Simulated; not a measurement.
# CH4BCl3: the cost of one run

Method: PBE0-D4, def2-SVP first, then def2-TZVP; program: unnamed code, Gaussian basis.

152 further runs of the same task are left out: 152 set aside as unsound or not needed.

## Step 1: The starting structure

The guess: 9 atoms, charge 0, spin multiplicity 1.

Atoms are counted from 1 here; the program's logs count them from 0.

Bond lengths: B1–Cl3 1.768 Å, B1–Cl4 1.769 Å, B1–C6 1.762 Å, H5–C6 1.330 Å, C6–H7 1.093 Å, C6–H8 1.095 Å, C6–H9 1.092 Å. Angles: Cl3–B1–Cl4 118.8°, Cl3–B1–C6 111.7°, Cl4–B1–C6 111.9°, B1–C6–H5 61.1°, B1–C6–H7 119.9°, B1–C6–H8 94.9°, B1–C6–H9 119.0°, H5–C6–H7 89.6°, H5–C6–H8 156.0°, H5–C6–H9 90.9°, H7–C6–H8 102.7°, H7–C6–H9 112.0°, H8–C6–H9 103.1°.

As a file:

```mol
CH4BCl3
  3D, bonds by distance, orders not assigned

  9  7  0  0  0  0  0  0  0  0999 V2000
   -0.3945   -0.7548    0.2102 B   0  0
   -2.2307    0.2276   -0.3153 Cl  0  0
   -0.1637   -2.0829   -0.9344 Cl  0  0
   -0.4740   -1.1220    1.9386 Cl  0  0
   -0.6156    0.7552   -0.3160 H   0  0
    0.6906    0.5918   -0.1254 C   0  0
    0.6967    1.4642    0.5334 H   0  0
    1.5983    0.0579    0.1731 H   0  0
    0.8928    0.8629   -1.1642 H   0  0
  1  3  8  0
  1  4  8  0
  1  6  8  0
  5  6  8  0
  6  7  8  0
  6  8  8  0
  6  9  8  0
M  END
```

Distances that are to change: B1–C6 1.76 Å, Cl2–H5 1.70 Å, B1–Cl2 2.15 Å, H5–C6 1.33 Å.

## Step 2: Constrained relaxation of the guess

hold/in.yaml reads:

```yaml
crystal:
  periodic: [false, false, false]
  atoms:
    - {symbol: B, position_ang: [-0.394500, -0.754800, 0.210200]}
    - {symbol: Cl, position_ang: [-2.230700, 0.227600, -0.315300]}
    - {symbol: Cl, position_ang: [-0.163700, -2.082900, -0.934400]}
    - {symbol: Cl, position_ang: [-0.474000, -1.122000, 1.938600]}
    - {symbol: H, position_ang: [-0.615600, 0.755200, -0.316000]}
    - {symbol: C, position_ang: [0.690600, 0.591800, -0.125400]}
    - {symbol: H, position_ang: [0.696700, 1.464200, 0.533400]}
    - {symbol: H, position_ang: [1.598300, 0.057900, 0.173100]}
    - {symbol: H, position_ang: [0.892800, 0.862900, -1.164200]}
basis:
  gaussian: {orbitals: def2-SVP}
hamiltonian: {xc: pbe0, dispersion: d4}
relax: {f_tol: 0.04, max_steps: 150, escape_saddle: false, constraints: [{distance: [0, 5]}, {distance: [1, 4]}, {distance: [0, 1]}, {distance: [4, 5]}]}
```

Launch:

```console
> dft run in.yaml --threads 4 --pin off --events-out ev --progress --plain --max-ram 9574MiB
```

**Question.** How long does this run take on 4 threads of Arm Neoverse V1, shared host?

About 9.5 s.
